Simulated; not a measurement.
# Tl2Sb2F11: the cost of one run

Method: DFT PBEsol, plane waves, PAW, scalar-relativistic, no spin polarisation.

## 1. The structure to begin with

The cell holds 15 atoms (F11Sb2Tl2): a = 6.928 Å, b = 6.928 Å, c = 6.928 Å, α = 68.97°, β = 68.97°, γ = 68.97°.

Structure file:

```xyz
15
Lattice="-3.9227 -2.2648 5.2422 3.9227 -2.2648 5.2422 0.0000 4.5295 5.2422" Properties=species:S:1:pos:R:3 pbc="T T T"
Tl    0.0000    0.0000    0.0000
Sb    0.0000    0.0000    3.9316
F     0.0000    1.5642    5.0719
F     1.3546   -0.7821    5.0719
F     2.5681   -1.4827    8.0335
F    -2.5681   -1.4827    8.0335
F    -1.3546   -0.7821    5.0719
Tl    0.0000    0.0000    7.8632
Sb    0.0000    0.0000   11.7949
F     0.0000   -2.9654    7.6930
F    -2.5681    1.4827    7.6930
F    -1.3546    0.7821   10.6546
F     0.0000   -1.5641   10.6546
F     1.3546    0.7821   10.6546
F     2.5681    1.4827    7.6930
```

## 2. Run 1

180 steps of 2 fs at constant energy, with velocities drawn for 1000 K.

Contents of input.yaml:

```yaml
accuracy: low
crystal:
  lattice:
    - [-3.922699, -2.264771, 5.242162]
    - [3.922699, -2.264771, 5.242162]
    - [0.0, 4.529543, 5.242162]
  atoms:
    - { symbol: Tl, position: [0.0, 0.0, 0.0] }
    - { symbol: Sb, position: [0.25, 0.25, 0.25] }
    - { symbol: F, position: [0.2073998, 0.2073998, 0.5527216] }
    - { symbol: F, position: [0.2073998, 0.5527216, 0.2073998] }
    - { symbol: F, position: [0.2926002, 0.9472784, 0.2926002] }
    - { symbol: F, position: [0.9472784, 0.2926002, 0.2926002] }
    - { symbol: F, position: [0.5527216, 0.2073998, 0.2073998] }
    - { symbol: Tl, position: [0.5, 0.5, 0.5] }
    - { symbol: Sb, position: [0.75, 0.75, 0.75] }
    - { symbol: F, position: [0.7073998, 0.7073998, 0.0527216] }
    - { symbol: F, position: [0.7073998, 0.0527216, 0.7073998] }
    - { symbol: F, position: [0.7926002, 0.4472784, 0.7926002] }
    - { symbol: F, position: [0.7926002, 0.7926002, 0.4472784] }
    - { symbol: F, position: [0.4472784, 0.7926002, 0.7926002] }
    - { symbol: F, position: [0.0527216, 0.7073998, 0.7073998] }
total_charge: 1
basis:
  ecutwfc: 420.0
kpoints:
  mp_grid: { grid: [2, 2, 2] }
hamiltonian:
  xc: pbesol
scf:
  occupations: { method: fermi_dirac, width: 0.05 }
  lower_state_search: "off"
md:
  timestep: 2
  n_steps: 180
  ensemble: nve
  temperature: 1000.0
  initial_velocities: maxwell_boltzmann
  seed: 348072
```

Command:

```
> dft run input.yaml --threads 1 --pin off --max-ram 3072MiB --backend cpu --events-out ev --progress --plain --runs-dir out
```

**Question.** How long does this run take on 1 thread of Intel Xeon Platinum 8559C (Emerald Rapids), shared host, and how much memory does it need?

About 11 min, with a peak of 0.75 GiB.
